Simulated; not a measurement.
**BH₃SNO−: two torsions**

How does the energy of BH3NOS, SMILES NB(O)[S-], charge −1 change over two coordinates at once? A grid of runs gives the map.

Method: RHF/def2-SVPD; program: unnamed code.

### 1 Starting geometry

7 atoms, charge -1, spin multiplicity 1.

Atoms are counted from 1 here; the program's logs count them from 0.

Bond lengths: N1–B2 1.446 Å, N1–H5 1.017 Å, N1–H6 1.014 Å, B2–O3 1.425 Å, B2–S4 1.797 Å, O3–H7 0.974 Å. Angles: B2–N1–H5 123.3°, B2–N1–H6 121.0°, H5–N1–H6 115.7°, N1–B2–O3 113.0°, N1–B2–S4 125.0°, O3–B2–S4 122.1°, B2–O3–H7 104.0°.

Geometry (Å):

```xyz
7
charge -1, multiplicity 1
N    -0.5169    0.9973   -0.0520
B    -0.0140   -0.3583   -0.0194
O     1.3743   -0.4289    0.2958
S    -0.9969   -1.8299   -0.3340
H     0.0683    1.8140    0.1081
H    -1.4854    1.1886   -0.2816
H     1.5706   -1.3828    0.2830
```

This geometry comes from a loose relaxation at PBE in a small basis, which is not shown.

### 2 Relaxing the molecule

Contents of input.yaml:

```yaml
crystal:
  periodic: [false, false, false]
  atoms:
    - { symbol: "N", position_ang: [-0.516899, 0.997268, -0.051997] }
    - { symbol: B, position_ang: [-0.014, -0.358344, -0.019361] }
    - { symbol: O, position_ang: [1.374323, -0.428922, 0.295796] }
    - { symbol: S, position_ang: [-0.996906, -1.829892, -0.333977] }
    - { symbol: H, position_ang: [0.068286, 1.814047, 0.108116] }
    - { symbol: H, position_ang: [-1.485362, 1.188629, -0.281603] }
    - { symbol: H, position_ang: [1.570577, -1.382785, 0.283016] }
total_charge: -1
basis:
  gaussian: { orbitals: def2-SVPD }
hamiltonian:
  xc: hf
output:
  forces: true
relax:
  f_tol: 0.003
  max_steps: 120
```

Command:

```
$ dft run input.yaml --threads 1 --pin off --max-ram 2560MiB --backend cpu --events-out ev --progress --plain --runs-dir out
```

The log of the run, cut to the lines that bear on the results:

```text
Warning: RAYON_NUM_THREADS=1 ignored (pool sized by the plan → 1); use --threads N
[...]
Functional definition: HF
[...]
1186 factors; integrals over basis functions are off by at most 4.4e-4 eV
[...]
mean field -15053.51044499 eV, -553.2063052174 hartree, gradient 2.9e-5 eV, S^2 0.000000; 0 other end points of the search recorded, 0 dependent functions left out
[...]
reference -15053.51044499 eV, -553.2063052174 hartree; 20, 20 occupied and 94, 94 virtual orbitals, 1186 factors
relax step   1: F+E_penalty+E_count = -15053.51044499 eV  Δ(F+E_penalty+E_count) = +0.000e0 eV  max|allowed force component| = 1.788e0 eV/Å  Δτ_max = 0.0000 Å  (35 SCF iters, accepted)
[...]
relax step   5: F+E_penalty+E_count = -15053.58113149 eV  Δ(F+E_penalty+E_count) = +8.328e-4 eV  max|allowed force component| = 1.287e-1 eV/Å  Δτ_max = 0.0141 Å  (35 SCF iters, rejected (line search))
[...]
relax step   6: F+E_penalty+E_count = -15053.58224851 eV  Δ(F+E_penalty+E_count) = -2.843e-4 eV  max|allowed force component| = 2.355e-3 eV/Å  Δτ_max = 0.0071 Å  (35 SCF iters, accepted)
1186 factors; integrals over basis functions are off by at most 3.4e-4 eV
mean field -15053.58224851 eV, -553.2089439482 hartree, gradient 3.6e-5 eV, S^2 0.000000; 1 other end points of the search recorded, 0 dependent functions left out
[...]
reference -15053.58224851 eV, -553.2089439482 hartree; 20, 20 occupied and 94, 94 virtual orbitals, 1186 factors
Total energy: -15053.58224851 eV, -553.2089439482 hartree
Atom 0 at    -0.511813     0.989390    -0.061143 Å, force    -0.000218    -0.002068    -0.001876 eV/Å
Atom 1 at    -0.018637    -0.357826    -0.023381 Å, force    -0.002355     0.001126     0.000287 eV/Å
Atom 2 at     1.343113    -0.432470     0.286616 Å, force     0.000084    -0.000175    -0.000484 eV/Å
Atom 3 at    -1.016742    -1.827044    -0.336257 Å, force     0.001992     0.002003     0.000575 eV/Å
Atom 4 at     0.071640     1.777694     0.113155 Å, force    -0.000422    -0.000867     0.000730 eV/Å
Atom 5 at    -1.461303     1.190008    -0.272366 Å, force     0.000109     0.001122     0.000462 eV/Å
Atom 6 at     1.593760    -1.339751     0.293366 Å, force     0.000809    -0.001141     0.000305 eV/Å
Dipole moment:     0.453318     0.862614     0.150492 e Å
```

Run time: 19 s. Hardware: 1 thread of Arm Neoverse V1, shared host; peak memory 0.22 GiB.

Energy and force along the way:

```
step  energy from step 1 (eV)  largest force component (eV/Å)
   1                   0.0000                          1.7880
   2                  -0.0627                          0.4726
   3                  -0.0705                          0.1315
   4                  -0.0715                          0.0457
   5                  -0.0707                          0.1287
   6                  -0.0718                          0.0024
```

Bonds that changed most:

| bond | before (Å) | after (Å) | change (Å) |
| --- | --- | --- | --- |
| O3–H7 | 0.974 | 0.941 | -0.033 |
| B2–O3 | 1.425 | 1.399 | -0.027 |
| N1–H5 | 1.017 | 0.996 | -0.021 |
| N1–H6 | 1.014 | 0.993 | -0.020 |
| N1–B2 | 1.446 | 1.435 | -0.011 |
| B2–S4 | 1.797 | 1.804 | +0.006 |

### 3 The grid

The axes are (1) dihedral H5–N1–B2–O3: 15 values from −180 to 156 °, periodic; (2) dihedral N1–B2–O3–H7: 15 values from −180 to 156 °, periodic.

Nothing else is relaxed (all other coordinates rigid). Energies count from the relaxed molecule at the same level.

Below, 3 of the grid's runs; all are launched alike.

### 4 The run at dihedral H5–N1–B2–O3 = 108°, dihedral N1–B2–O3–H7 = 156°

Contents of input.yaml:

```yaml
crystal:
  periodic: [false, false, false]
  atoms:
    - { symbol: "N", position_ang: [-0.511813, 0.98939, -0.061143] }
    - { symbol: B, position_ang: [-0.018637, -0.357826, -0.023381] }
    - { symbol: O, position_ang: [-0.462905, -1.070949, 1.094705] }
    - { symbol: S, position_ang: [1.061703, -1.092271, -1.266828] }
    - { symbol: H, position_ang: [0.07164, 1.777694, 0.113155] }
    - { symbol: H, position_ang: [-1.461303, 1.190008, -0.272366] }
    - { symbol: H, position_ang: [-0.432461, -1.98898, 0.888988] }
total_charge: -1
basis:
  gaussian: { orbitals: def2-SVPD }
hamiltonian:
  xc: hf
output:
  forces: true
```

Command:

```
$ dft run input.yaml --threads 1 --pin off --max-ram 2560MiB --backend cpu --events-out ev --progress --plain --runs-dir out
```

The log of the run, cut to the lines that bear on the results:

```text
Warning: RAYON_NUM_THREADS=1 ignored (pool sized by the plan → 1); use --threads N
[...]
[... 1 set-up line as earlier in the session ...]
[...]
1096 factors; integrals over basis functions are off by at most 1.0e-3 eV
[...]
mean field -15052.72051384 eV, -553.1772757830 hartree, gradient 1.4e-5 eV, S^2 0.000000; 0 other end points of the search recorded, 0 dependent functions left out
[...]
reference -15052.72051384 eV, -553.1772757830 hartree; 20, 20 occupied and 94, 94 virtual orbitals, 1096 factors
Total energy: -15052.72051384 eV, -553.1772757830 hartree
Atom 0 at    -0.511813     0.989390    -0.061143 Å, force    -0.190821     1.463163     0.234662 eV/Å
Atom 1 at    -0.018637    -0.357826    -0.023381 Å, force     0.655690    -0.946888    -0.037654 eV/Å
Atom 2 at    -0.462905    -1.070949     1.094705 Å, force    -0.610401    -0.385561    -0.453488 eV/Å
Atom 3 at     1.061703    -1.092271    -1.266828 Å, force    -0.069063    -0.118539     0.235092 eV/Å
Atom 4 at     0.071640     1.777694     0.113155 Å, force    -0.097987    -0.011440    -0.481487 eV/Å
Atom 5 at    -1.461303     1.190008    -0.272366 Å, force    -0.103201     0.135264     0.277873 eV/Å
Atom 6 at    -0.432461    -1.988980     0.888988 Å, force     0.415783    -0.135998     0.225002 eV/Å
Dipole moment:    -0.660142     0.426129     0.529028 e Å
```

Wall time 2.2 s (1 thread of Arm Neoverse V1, shared host); peak memory 0.2 GiB.

That is 0.86 eV from the zero.

### 5 Point dihedral H5–N1–B2–O3 = 60°, dihedral N1–B2–O3–H7 = −84°

Contents of input.yaml:

```yaml
crystal:
  periodic: [false, false, false]
  atoms:
    - { symbol: "N", position_ang: [-0.511813, 0.98939, -0.061143] }
    - { symbol: B, position_ang: [-0.018637, -0.357826, -0.023381] }
    - { symbol: O, position_ang: [0.512239, -0.710422, 1.221561] }
    - { symbol: S, position_ang: [-0.060674, -1.507224, -1.412562] }
    - { symbol: H, position_ang: [0.07164, 1.777694, 0.113155] }
    - { symbol: H, position_ang: [-1.461303, 1.190008, -0.272366] }
    - { symbol: H, position_ang: [1.40479, -0.413368, 1.255329] }
total_charge: -1
basis:
  gaussian: { orbitals: def2-SVPD }
hamiltonian:
  xc: hf
output:
  forces: true
```

Command:

```
$ dft run input.yaml --threads 1 --pin off --max-ram 2560MiB --backend cpu --events-out ev --progress --plain --runs-dir out
```

The log of the run, cut to the lines that bear on the results:

```text
Warning: RAYON_NUM_THREADS=1 ignored (pool sized by the plan → 1); use --threads N
[...]
[... 1 set-up line as earlier in the session ...]
[...]
1096 factors; integrals over basis functions are off by at most 1.0e-3 eV
[...]
mean field -15052.27454602 eV, -553.1608867680 hartree, gradient 1.3e-5 eV, S^2 0.000000; 0 other end points of the search recorded, 0 dependent functions left out
[...]
reference -15052.27454602 eV, -553.1608867680 hartree; 20, 20 occupied and 94, 94 virtual orbitals, 1096 factors
Total energy: -15052.27454602 eV, -553.1608867680 hartree
Atom 0 at    -0.511813     0.989390    -0.061143 Å, force    -0.632363     1.203083    -0.127702 eV/Å
Atom 1 at    -0.018637    -0.357826    -0.023381 Å, force    -0.260034    -1.232645    -0.782328 eV/Å
Atom 2 at     0.512239    -0.710422     1.221561 Å, force     0.981861    -0.184983     0.473921 eV/Å
Atom 3 at    -0.060674    -1.507224    -1.412562 Å, force    -0.176961     0.180131     0.335143 eV/Å
Atom 4 at     0.071640     1.777694     0.113155 Å, force    -0.245144     0.043000     0.389078 eV/Å
Atom 5 at    -1.461303     1.190008    -0.272366 Å, force     0.149187     0.205879    -0.603797 eV/Å
Atom 6 at     1.404790    -0.413368     1.255329 Å, force     0.183455    -0.214465     0.315684 eV/Å
Dipole moment:     0.202859     1.027644     0.688043 e Å
```

Run time: 2.1 s. Hardware: 1 thread of Arm Neoverse V1, shared host; peak memory 0.2 GiB.

That is 1.31 eV from the zero.

### 6 Grid point dihedral H5–N1–B2–O3 = −180°, dihedral N1–B2–O3–H7 = −180°

Contents of input.yaml:

```yaml
crystal:
  periodic: [false, false, false]
  atoms:
    - { symbol: "N", position_ang: [-0.511813, 0.98939, -0.061143] }
    - { symbol: B, position_ang: [-0.018637, -0.357826, -0.023381] }
    - { symbol: O, position_ang: [-1.006601, -1.309006, -0.297644] }
    - { symbol: S, position_ang: [1.687813, -0.818157, 0.335544] }
    - { symbol: H, position_ang: [0.07164, 1.777694, 0.113155] }
    - { symbol: H, position_ang: [-1.461303, 1.190008, -0.272366] }
    - { symbol: H, position_ang: [-0.612502, -2.162777, -0.255345] }
total_charge: -1
basis:
  gaussian: { orbitals: def2-SVPD }
hamiltonian:
  xc: hf
output:
  forces: true
```

Command:

```
$ dft run input.yaml --threads 1 --pin off --max-ram 2560MiB --backend cpu --events-out ev --progress --plain --runs-dir out
```

The log of the run, cut to the lines that bear on the results:

```text
Warning: RAYON_NUM_THREADS=1 ignored (pool sized by the plan → 1); use --threads N
[...]
[... 1 set-up line as earlier in the session ...]
[...]
1096 factors; integrals over basis functions are off by at most 9.8e-4 eV
[...]
mean field -15053.58106068 eV, -553.2089002965 hartree, gradient 1.2e-5 eV, S^2 0.000000; 0 other end points of the search recorded, 0 dependent functions left out
[...]
reference -15053.58106068 eV, -553.2089002965 hartree; 20, 20 occupied and 94, 94 virtual orbitals, 1096 factors
Total energy: -15053.58106068 eV, -553.2089002965 hartree
Atom 0 at    -0.511813     0.989390    -0.061143 Å, force     0.145443     0.051388     0.036304 eV/Å
Atom 1 at    -0.018637    -0.357826    -0.023381 Å, force     0.078612     0.026910     0.018638 eV/Å
Atom 2 at    -1.006601    -1.309006    -0.297644 Å, force    -0.005862     0.014591    -0.002298 eV/Å
Atom 3 at     1.687813    -0.818157     0.335544 Å, force    -0.001332    -0.008536     0.002115 eV/Å
Atom 4 at     0.071640     1.777694     0.113155 Å, force    -0.065052    -0.161457    -0.027549 eV/Å
Atom 5 at    -1.461303     1.190008    -0.272366 Å, force    -0.154209     0.076721    -0.027036 eV/Å
Atom 6 at    -0.612502    -2.162777    -0.255345 Å, force     0.002400     0.000383    -0.000175 eV/Å
Dipole moment:    -0.902787     0.358195    -0.186541 e Å
```

It took 2.1 s on 1 thread of Arm Neoverse V1, shared host; peak memory 0.2 GiB.

Energy on the map's scale: 0.0012 eV.

### 7 All points together

225 points were computed. Energies in eV, from the relaxed molecule at the same level:

| dihedral N1–B2–O3–H7 (°) ↓, dihedral H5–N1–B2–O3 (°) → | −180 | −156 | −132 | −108 | −84 | −60 | −36 | −12 | 12 | 36 | 60 | 84 | 108 | 132 | 156 |
| --- | --- | --- | --- | --- | --- | --- | --- | --- | --- | --- | --- | --- | --- | --- | --- |
| 156 | 0.08 | 0.24 | 0.59 | 0.90 | 0.96 | 0.71 | 0.34 | 0.10 | 0.12 | 0.40 | 0.76 | 0.97 | 0.86 | 0.52 | 0.19 |
| 132 | 0.26 | 0.44 | 0.81 | 1.16 | 1.21 | 0.93 | 0.54 | 0.28 | 0.31 | 0.61 | 1.00 | 1.23 | 1.10 | 0.73 | 0.38 |
| 108 | 0.45 | 0.61 | 1.00 | 1.38 | 1.46 | 1.18 | 0.77 | 0.48 | 0.49 | 0.79 | 1.21 | 1.46 | 1.35 | 0.97 | 0.59 |
| 84 | 0.55 | 0.68 | 1.05 | 1.44 | 1.56 | 1.32 | 0.91 | 0.60 | 0.57 | 0.85 | 1.26 | 1.54 | 1.48 | 1.12 | 0.73 |
| 60 | 0.54 | 0.63 | 0.96 | 1.33 | 1.47 | 1.28 | 0.90 | 0.60 | 0.54 | 0.77 | 1.16 | 1.44 | 1.41 | 1.10 | 0.73 |
| 36 | 0.46 | 0.54 | 0.83 | 1.15 | 1.28 | 1.12 | 0.79 | 0.52 | 0.47 | 0.66 | 1.00 | 1.25 | 1.23 | 0.96 | 0.64 |
| 12 | 0.41 | 0.50 | 0.76 | 1.04 | 1.13 | 0.97 | 0.67 | 0.45 | 0.42 | 0.61 | 0.91 | 1.12 | 1.08 | 0.82 | 0.54 |
| −12 | 0.41 | 0.54 | 0.82 | 1.07 | 1.12 | 0.92 | 0.62 | 0.42 | 0.44 | 0.66 | 0.96 | 1.13 | 1.04 | 0.76 | 0.50 |
| −36 | 0.46 | 0.64 | 0.96 | 1.23 | 1.26 | 1.01 | 0.67 | 0.47 | 0.52 | 0.78 | 1.11 | 1.28 | 1.16 | 0.83 | 0.54 |
| −60 | 0.53 | 0.72 | 1.09 | 1.41 | 1.45 | 1.17 | 0.78 | 0.55 | 0.59 | 0.89 | 1.27 | 1.47 | 1.33 | 0.97 | 0.63 |
| −84 | 0.55 | 0.72 | 1.11 | 1.47 | 1.55 | 1.27 | 0.86 | 0.58 | 0.60 | 0.90 | 1.31 | 1.55 | 1.44 | 1.06 | 0.69 |
| −108 | 0.45 | 0.59 | 0.96 | 1.35 | 1.47 | 1.22 | 0.80 | 0.50 | 0.48 | 0.76 | 1.17 | 1.45 | 1.38 | 1.01 | 0.62 |
| −132 | 0.26 | 0.37 | 0.72 | 1.09 | 1.23 | 1.01 | 0.62 | 0.32 | 0.28 | 0.53 | 0.92 | 1.20 | 1.16 | 0.82 | 0.44 |
| −156 | 0.08 | 0.19 | 0.52 | 0.86 | 0.97 | 0.77 | 0.41 | 0.13 | 0.10 | 0.33 | 0.70 | 0.95 | 0.91 | 0.59 | 0.24 |
| −180 | 0.00 | 0.13 | 0.46 | 0.78 | 0.86 | 0.64 | 0.29 | 0.04 | 0.03 | 0.28 | 0.63 | 0.86 | 0.78 | 0.47 | 0.14 |

On the same grid, largest force on an atom (eV/Å):

```tsv
dihedral N1–B2–O3–H7 (°) ↓, dihedral H5–N1–B2–O3 (°) →	−180	−156	−132	−108	−84	−60	−36	−12	12	36	60	84	108	132	156
156	0.49	0.48	0.88	1.51	1.64	1.15	0.82	0.60	0.42	0.57	1.24	1.70	1.49	0.88	0.72
132	0.82	0.65	0.95	1.62	1.74	1.21	1.16	0.94	0.71	0.63	1.32	1.81	1.59	1.22	1.07
108	0.94	0.84	1.12	1.71	1.85	1.29	1.20	1.03	0.87	0.87	1.38	1.89	1.68	1.23	1.13
84	0.96	0.98	1.27	1.79	1.94	1.49	1.10	0.93	0.87	1.03	1.48	1.95	1.74	1.34	1.06
60	0.94	0.99	1.34	1.85	2.00	1.60	1.15	0.91	0.87	1.09	1.57	1.99	1.84	1.42	1.08
36	0.88	1.00	1.42	1.90	2.04	1.68	1.17	0.87	0.84	1.14	1.66	2.04	1.93	1.46	1.04
12	0.87	1.03	1.49	1.99	2.12	1.75	1.21	0.87	0.86	1.20	1.74	2.12	2.00	1.51	1.05
−12	0.87	1.04	1.49	1.99	2.12	1.75	1.21	0.87	0.87	1.20	1.74	2.12	2.00	1.50	1.04
−36	0.88	1.04	1.45	1.92	2.04	1.67	1.15	0.85	0.86	1.16	1.67	2.04	1.91	1.43	1.01
−60	0.94	1.07	1.41	1.83	1.99	1.58	1.09	0.87	0.91	1.14	1.59	2.00	1.86	1.35	1.00
−84	0.96	1.06	1.33	1.73	1.95	1.49	1.04	0.87	0.92	1.09	1.48	1.93	1.80	1.28	0.98
−108	0.94	1.13	1.23	1.66	1.90	1.39	0.88	0.87	1.03	1.20	1.28	1.84	1.72	1.13	0.84
−132	0.81	1.06	1.22	1.57	1.81	1.34	0.63	0.71	0.93	1.16	1.22	1.74	1.63	0.97	0.64
−156	0.48	0.72	0.88	1.48	1.70	1.25	0.57	0.42	0.60	0.81	1.14	1.64	1.52	0.90	0.48
−180	0.18	0.43	0.83	1.45	1.62	1.17	0.53	0.22	0.21	0.53	1.15	1.62	1.46	0.84	0.44
```

Energy (eV) at eleven even steps along the easiest path on the interpolated surface, from its minimum near dihedral H5–N1–B2–O3 = −180°, dihedral N1–B2–O3–H7 = −180°: 0.00, 0.03, 0.15, 0.28, 0.43, 0.53, 0.55, 0.52, 0.48, 0.42, 0.40.

### 8 Outcome

| quantity | value |
| --- | --- |
| lowest point | dihedral H5–N1–B2–O3 = −180°, dihedral N1–B2–O3–H7 = −180°, 0.0012 eV |
| highest computed point | dihedral H5–N1–B2–O3 = −84°, dihedral N1–B2–O3–H7 = 84°, 1.56 eV above the lowest |
| largest force on an atom (eV/Å) | 0.18 at dihedral H5–N1–B2–O3 = −180°, dihedral N1–B2–O3–H7 = −180° to 2.12 at dihedral H5–N1–B2–O3 = −84°, dihedral N1–B2–O3–H7 = −12°; 0.18 at the lowest point |
| time for the whole task | 11 min on 1 thread, shared host |

What this shows: The lowest computed point is at dihedral H5–N1–B2–O3 = −180°, dihedral N1–B2–O3–H7 = −180°, 0.0012 eV from the relaxed molecule at the same level; the map holds 2 wells of about this depth. There is a further well near dihedral H5–N1–B2–O3 = −180°, dihedral N1–B2–O3–H7 = −12° (0.41 eV above the lowest at that grid point). The highest computed point, dihedral H5–N1–B2–O3 = −84°, dihedral N1–B2–O3–H7 = 84°, lies 1.56 eV above the lowest. On the interpolated surface the easiest way out of the lowest well to the well at dihedral H5–N1–B2–O3 = −180°, dihedral N1–B2–O3–H7 = −12° passes a barrier of about 0.55 eV. Round the minimum the valley is somewhat tilted: raising dihedral H5–N1–B2–O3 shifts the best value of dihedral N1–B2–O3–H7 upwards (coupling k₁₂/√(k₁₁k₂₂) about −0.1).
